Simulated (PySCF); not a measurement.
# One shape, several levels: SiH4O3 (SMILES O[SiH](O)O)

Wanted: a comparison of 5 runs (HF/STO-3G, HF/3-21G, B3LYP/6-31G*, r2SCAN/6-31G*, PBE0/def2-SVP) of SiH4O3. Input form: a Python script.

The calculation is run with PySCF 2.14.0.

## (1) Starting point

SiH4O3: 8 atoms, total charge 0, spin state singlet. SMILES: `O[SiH](O)O`. The shape is that of a PBE0-D4/def2-TZVP optimisation. This is one conformer, not always the lowest.

Bond lengths: O1–Si2 1.630 Å, Si2–O3 1.641 Å, Si2–O4 1.633 Å, O1–H5 0.959 Å, Si2–H6 1.476 Å, O3–H7 0.958 Å, O4–H8 0.958 Å. Angles: O1–Si2–O3 114.4°, O1–Si2–O4 109.0°, O3–Si2–O4 105.0°, O1–Si2–H6 104.5°, O3–Si2–H6 110.6°, O4–Si2–H6 113.5°, Si2–O1–H5 117.6°, Si2–O3–H7 117.9°, Si2–O4–H8 116.6°.

## (2) Energy and gradient at HF/STO-3G (run 1)

Contents of calc.py:

```python
from pyscf import gto

system = gto.M(
    atom='''
O      0.057900     1.618800    -0.225000
Si    -0.171600     0.082600     0.269200
O      1.169300    -0.861100     0.196500
O     -1.250800    -0.639700    -0.721300
H      0.176800     1.769800    -1.164500
H     -0.642800     0.209400     1.662000
H      1.894900    -0.655000     0.786800
H     -1.141700    -1.581700    -0.859700
''',
    verbose=3,
    basis='sto-3g',
    max_memory=1860,
    spin=0,
)

hf = system.RHF()
hf.conv_tol = 1e-10
hf.kernel()
if not hf.converged:
    hf = hf.newton().run(hf.mo_coeff, hf.mo_occ)

etot = hf.e_tot
print('E(%s) = %.9f' % ('HF', etot))
grad = hf.nuc_grad_method().kernel()
hf.analyze()
```

On the command line:

```
$ OMP_NUM_THREADS=1 python calc.py
```

Output:

```text
converged SCF energy = -509.494273371978
E(HF) = -509.494273372
--------------- RHF gradients ---------------
         x                y                z
0 O    -0.0002447439    -0.0151538427    -0.0266034740
1 Si     0.0034900713     0.0032454370    -0.0392006576
2 O     0.0115305148     0.0173379949     0.0258733175
3 O     0.0201592875    -0.0252645359     0.0099080820
4 H    -0.0021759316     0.0061479419     0.0256779612
5 H    -0.0080071425     0.0025456257     0.0259565790
6 H    -0.0138806663    -0.0129564801    -0.0194974304
7 H    -0.0108713893     0.0240978593    -0.0021143776
----------------------------------------------
**** MO energy ****
MO #1   energy= -68.0659068345988  occ= 2
MO #2   energy= -20.1746802004561  occ= 2
MO #3   energy= -20.1737105937241  occ= 2
MO #4   energy= -20.1726341644366  occ= 2
MO #5   energy= -6.04048085009281  occ= 2
MO #6   energy= -4.06686034498918  occ= 2
MO #7   energy= -4.06663087665164  occ= 2
MO #8   energy= -4.06579707708386  occ= 2
MO #9   energy= -1.27411169647611  occ= 2
MO #10  energy= -1.23241102952575  occ= 2
MO #11  energy= -1.22867578080187  occ= 2
MO #12  energy= -0.689642281496714 occ= 2
MO #13  energy= -0.595286330459654 occ= 2
MO #14  energy= -0.575503723762916 occ= 2
MO #15  energy= -0.512749699159108 occ= 2
MO #16  energy= -0.444772013181637 occ= 2
MO #17  energy= -0.405158952300199 occ= 2
MO #18  energy= -0.381240546419634 occ= 2
MO #19  energy= -0.371455811762491 occ= 2
MO #20  energy= -0.353300694788392 occ= 2
MO #21  energy= -0.343607283350428 occ= 2
MO #22  energy= 0.470341431227113  occ= 0
MO #23  energy= 0.525299522839195  occ= 0
MO #24  energy= 0.539295691754025  occ= 0
MO #25  energy= 0.581724755015371  occ= 0
MO #26  energy= 0.731681283007038  occ= 0
MO #27  energy= 0.757134561865832  occ= 0
MO #28  energy= 0.783086488159456  occ= 0
 ** Mulliken atomic charges  **
charge of    0O =     -0.39721
charge of    1Si =      0.99092
charge of    2O =     -0.40851
charge of    3O =     -0.40069
charge of    4H =      0.12939
charge of    5H =     -0.17419
charge of    6H =      0.12711
charge of    7H =      0.13318
Dipole moment(X, Y, Z, Debye):  1.03317, -0.73788,  0.30068
```

Wall time 2.2 s (1 thread of Intel Xeon at 2.50GHz (Skylake/Cascade Lake), shared host); peak memory 0.12 GiB.

## (3) Energy and gradient at HF/3-21G (run 2)

Contents of calc.py:

```python
# O[SiH](O)O
import pyscf.grad
from pyscf import gto, scf

mol = gto.M(
    atom='''
O    0.057900   1.618800  -0.225000
Si  -0.171600   0.082600   0.269200
O    1.169300  -0.861100   0.196500
O   -1.250800  -0.639700  -0.721300
H    0.176800   1.769800  -1.164500
H   -0.642800   0.209400   1.662000
H    1.894900  -0.655000   0.786800
H   -1.141700  -1.581700  -0.859700
''',
    max_memory=1860,
    basis='3-21g',
    verbose=4,
)

mf = scf.RHF(mol)
mf.conv_tol = 1e-10
mf.kernel()
if not mf.converged:
    mf = mf.newton().run(mf.mo_coeff, mf.mo_occ)

e_final = mf.e_tot
print('Final energy', e_final)
grad = mf.Gradients().kernel()
mf.analyze()
```

On the command line:

```
$ OMP_NUM_THREADS=1 python calc.py
```

Output:

```text
PySCF version 2.14.0

[... 62 lines left out ...]
converged SCF energy = -513.2014340209
[... 16 lines left out ...]
Two-electron Energy =                  385.140151361352878
[... 6 lines left out ...]
MO #3   energy= -20.4491471280768  occ= 2
[... 4 lines left out ...]
MO #8   energy= -4.28067804700009  occ= 2
[... 4 lines left out ...]
MO #13  energy= -0.706555910942335 occ= 2
[... 4 lines left out ...]
MO #18  energy= -0.515226127464881 occ= 2
[... 4 lines left out ...]
MO #23  energy= 0.23560730674353   occ= 0
[... 4 lines left out ...]
MO #28  energy= 0.396423736151083  occ= 0
[... 4 lines left out ...]
MO #33  energy= 1.22252474101256   occ= 0
[... 4 lines left out ...]
MO #38  energy= 1.78779516476123   occ= 0
[... 4 lines left out ...]
MO #43  energy= 2.04088440888542   occ= 0
[... 4 lines left out ...]
MO #48  energy= 3.39664503924116   occ= 0
[... 20 lines left out ...]
pop of  1 Si 3pz          0.71658
pop of  1 Si 4px          0.01798
pop of  1 Si 4py          0.01910
pop of  1 Si 4pz          0.02430
pop of  2 O 1s            1.99983
pop of  2 O 2s            1.63284
pop of  2 O 3s            0.00325
pop of  2 O 2px           1.50326
pop of  2 O 2py           1.82668
pop of  2 O 2pz           1.75426
pop of  2 O 3px           0.00206
pop of  2 O 3py           0.00335
pop of  2 O 3pz           0.00273
pop of  3 O 1s            1.99983
pop of  3 O 2s            1.62802
pop of  3 O 3s            0.00293
pop of  3 O 2px           1.83017
pop of  3 O 2py           1.43183
pop of  3 O 2pz           1.81950
pop of  3 O 3px           0.00319
pop of  3 O 3py           0.00076
pop of  3 O 3pz           0.00358
pop of  4 H 1s            0.67756
pop of  4 H 2s            0.01065
pop of  5 H 1s            1.16591
pop of  5 H 2s            0.00401
pop of  6 H 1s            0.67555
pop of  6 H 2s            0.01094
pop of  7 H 1s            0.67171
pop of  7 H 2s            0.01095
 ** Mulliken atomic charges  **
charge of    0O =     -0.71042
charge of    1Si =      1.38576
charge of    2O =     -0.72827
charge of    3O =     -0.71980
charge of    4H =      0.31179
charge of    5H =     -0.16991
charge of    6H =      0.31351
charge of    7H =      0.31733
Dipole moment(X, Y, Z, Debye):  1.77606, -1.16125,  0.11945
```

Run time: 3.6 s. Hardware: 1 thread of Intel Xeon at 2.50GHz (Skylake/Cascade Lake), shared host; peak memory 0.12 GiB.

## (4) Energy and gradient at B3LYP/6-31G(d) (spherical functions) (run 3)

Contents of input.py:

```python
import pyscf.grad
from pyscf import gto, dft

mol = gto.M(
    atom='''
O    0.057900   1.618800  -0.225000
Si  -0.171600   0.082600   0.269200
O    1.169300  -0.861100   0.196500
O   -1.250800  -0.639700  -0.721300
H    0.176800   1.769800  -1.164500
H   -0.642800   0.209400   1.662000
H    1.894900  -0.655000   0.786800
H   -1.141700  -1.581700  -0.859700
''',
    verbose=4,
    max_memory=1860,
    basis='6-31g*',
    spin=0,
    charge=0,
)

mf = dft.RKS(mol)
mf.xc = 'b3lyp'
mf.conv_tol = 1e-10
mf.grids.level = 5
mf.kernel()
if not mf.converged:
    mf = mf.newton().run(mf.mo_coeff, mf.mo_occ)

energy = mf.e_tot
print('E = %.10f Eh' % energy)
grad = mf.Gradients().kernel()
mf.analyze()
```

On the command line:

```
$ OMP_NUM_THREADS=1 python input.py
```

Output:

```text
PySCF version 2.14.0

[... 96 lines left out ...]
Two-electron Energy =                  384.864872975758374
[... 8 lines left out ...]
MO #5   energy= -5.3175570028475   occ= 2
[... 6 lines left out ...]
MO #12  energy= -0.583207002280927 occ= 2
[... 6 lines left out ...]
MO #19  energy= -0.330465456050251 occ= 2
[... 6 lines left out ...]
MO #26  energy= 0.144561109055576  occ= 0
[... 6 lines left out ...]
MO #33  energy= 0.549376127773175  occ= 0
[... 6 lines left out ...]
MO #40  energy= 0.9488454336645    occ= 0
[... 6 lines left out ...]
MO #47  energy= 1.14056232559395   occ= 0
[... 6 lines left out ...]
MO #54  energy= 1.72467680523835   occ= 0
[... 6 lines left out ...]
MO #61  energy= 2.04654165910399   occ= 0
[... 6 lines left out ...]
MO #68  energy= 2.70667287066568   occ= 0
[... 40 lines left out ...]
pop of  2 O 3px           0.00322
pop of  2 O 3py           0.00265
pop of  2 O 3pz           0.00353
pop of  2 O 3dxy          0.00357
pop of  2 O 3dyz          0.00246
pop of  2 O 3dz^2         0.00205
pop of  2 O 3dxz          0.00295
pop of  2 O 3dx2-y2       0.00165
pop of  3 O 1s            1.99995
pop of  3 O 2s            1.62650
pop of  3 O 3s            0.00296
pop of  3 O 2px           1.81951
pop of  3 O 2py           1.45024
pop of  3 O 2pz           1.80565
pop of  3 O 3px           0.00284
pop of  3 O 3py           0.00276
pop of  3 O 3pz           0.00365
pop of  3 O 3dxy          0.00214
pop of  3 O 3dyz          0.00113
pop of  3 O 3dz^2         0.00229
pop of  3 O 3dxz          0.00386
pop of  3 O 3dx2-y2       0.00379
pop of  4 H 1s            0.65168
pop of  4 H 2s            0.01369
pop of  5 H 1s            1.14559
pop of  5 H 2s            0.00391
pop of  6 H 1s            0.65001
pop of  6 H 2s            0.01379
pop of  7 H 1s            0.64640
pop of  7 H 2s            0.01401
 ** Mulliken atomic charges  **
charge of    0O =     -0.71698
charge of    1Si =      1.31838
charge of    2O =     -0.73505
charge of    3O =     -0.72728
charge of    4H =      0.33463
charge of    5H =     -0.14950
charge of    6H =      0.33620
charge of    7H =      0.33959
Dipole moment(X, Y, Z, Debye):  1.48365, -0.93012, -0.24057
```

Wall time 38 s (1 thread of Intel Xeon at 2.50GHz (Skylake/Cascade Lake), shared host); peak memory 0.68 GiB.

Run 4 isn't shown in full; the table further down has it.

## (5) Energy and gradient at PBE0/def2-SVP (run 5)

Contents of run.py:

```python
from pyscf import gto, dft

mol = gto.M(
    atom=[
    ('O', (0.057900, 1.618800, -0.225000)),
    ('Si', (-0.171600, 0.082600, 0.269200)),
    ('O', (1.169300, -0.861100, 0.196500)),
    ('O', (-1.250800, -0.639700, -0.721300)),
    ('H', (0.176800, 1.769800, -1.164500)),
    ('H', (-0.642800, 0.209400, 1.662000)),
    ('H', (1.894900, -0.655000, 0.786800)),
    ('H', (-1.141700, -1.581700, -0.859700)),
],
    max_memory=1860,
    verbose=4,
    charge=0,
    basis='def2-svp',
)

myscf = dft.RKS(mol, xc='pbe0')
myscf.grids.level = 5
myscf.conv_tol = 1e-10
myscf.kernel()
if not myscf.converged:
    myscf = myscf.newton().run(myscf.mo_coeff, myscf.mo_occ)

etot = myscf.e_tot
print('E = %.10f Eh' % etot)
grad = myscf.nuc_grad_method().kernel()
myscf.analyze()
```

On the command line:

```
$ OMP_NUM_THREADS=1 python run.py
```

Output:

```text
PySCF version 2.14.0

[... 95 lines left out ...]
DFT Exchange-Correlation Energy =      -48.004300013108264
[... 9 lines left out ...]
MO #8   energy= -3.70666074504914  occ= 2
[... 7 lines left out ...]
MO #16  energy= -0.403440223443476 occ= 2
[... 7 lines left out ...]
MO #24  energy= 0.0819386504359434 occ= 0
[... 7 lines left out ...]
MO #32  energy= 0.4583926825872    occ= 0
[... 7 lines left out ...]
MO #40  energy= 0.850490315894789  occ= 0
[... 7 lines left out ...]
MO #48  energy= 1.16939298701234   occ= 0
[... 7 lines left out ...]
MO #56  energy= 1.49436037087091   occ= 0
[... 7 lines left out ...]
MO #64  energy= 2.24898435006039   occ= 0
[... 7 lines left out ...]
MO #72  energy= 2.96743909906425   occ= 0
[... 7 lines left out ...]
MO #80  energy= 3.73092067718876   occ= 0
[... 52 lines left out ...]
pop of  3 O 2py           1.45635
pop of  3 O 2pz           1.80510
pop of  3 O 3px           0.00230
pop of  3 O 3py           0.00425
pop of  3 O 3pz           0.00310
pop of  3 O 3dxy          0.00123
pop of  3 O 3dyz          0.00058
pop of  3 O 3dz^2         0.00142
pop of  3 O 3dxz          0.00202
pop of  3 O 3dx2-y2       0.00245
pop of  4 H 1s            0.65040
pop of  4 H 2s            0.01242
pop of  4 H 2px           0.00149
pop of  4 H 2py           0.00138
pop of  4 H 2pz           0.00166
pop of  5 H 1s            1.14926
pop of  5 H 2s            0.00515
pop of  5 H 2px           0.00075
pop of  5 H 2py           0.00020
pop of  5 H 2pz           0.00404
pop of  6 H 1s            0.64832
pop of  6 H 2s            0.01255
pop of  6 H 2px           0.00160
pop of  6 H 2py           0.00141
pop of  6 H 2pz           0.00155
pop of  7 H 1s            0.64487
pop of  7 H 2s            0.01294
pop of  7 H 2px           0.00136
pop of  7 H 2py           0.00167
pop of  7 H 2pz           0.00155
 ** Mulliken atomic charges  **
charge of    0O =     -0.70785
charge of    1Si =      1.30209
charge of    2O =     -0.72336
charge of    3O =     -0.71632
charge of    4H =      0.33265
charge of    5H =     -0.15939
charge of    6H =      0.33457
charge of    7H =      0.33761
Dipole moment(X, Y, Z, Debye):  1.46321, -0.91155, -0.30581
```

It took 41 s on 1 thread of Intel Xeon at 2.50GHz (Skylake/Cascade Lake), shared host; peak memory 0.78 GiB.

## (6) All runs side by side

```csv
run,level,integration grid,energy (Eh),dipole moment (D),HOMO energy (eV),LUMO energy (eV),wall time
1,HF/STO-3G,–,-509.494273,1.30,-9.35,12.80,2.2 s
2,HF/3-21G,–,-513.201434,2.13,-12.70,5.93,3.6 s
3,B3LYP/6-31G* (spherical functions),5,-517.684393,1.77,-8.46,1.28,38 s
4,r2SCAN/6-31G* (spherical functions),5,-517.529592,1.81,-7.48,1.35,56 s
5,PBE0/def2-SVP,5,-517.073556,1.75,-8.78,1.44,41 s
```

## (7) What came out

| quantity | value |
| --- | --- |
| run 5: total energy | -517.07356 Eh |
| run 5: dipole moment | 1.75 D |
| run 5: HOMO energy | -8.78 eV |
| run 5: LUMO energy | 1.44 eV |
| run 5: HOMO–LUMO gap | 10.22 eV |
| run 5: largest force on an atom | 0.604 eV/Å |

**Reading.** The dipole moment (its size) runs from 1.30 D (HF/STO-3G) to 2.13 D (HF/3-21G). The HOMO–LUMO gap runs from 8.83 eV (r2SCAN/6-31G*) to 22.15 eV (HF/STO-3G). The two ends differ in method and basis. Totals of different functionals can't be ranked against each other. In run 1 the basis is minimal, so the values are rough. All runs together took 2.4 min, the longest 56 s.
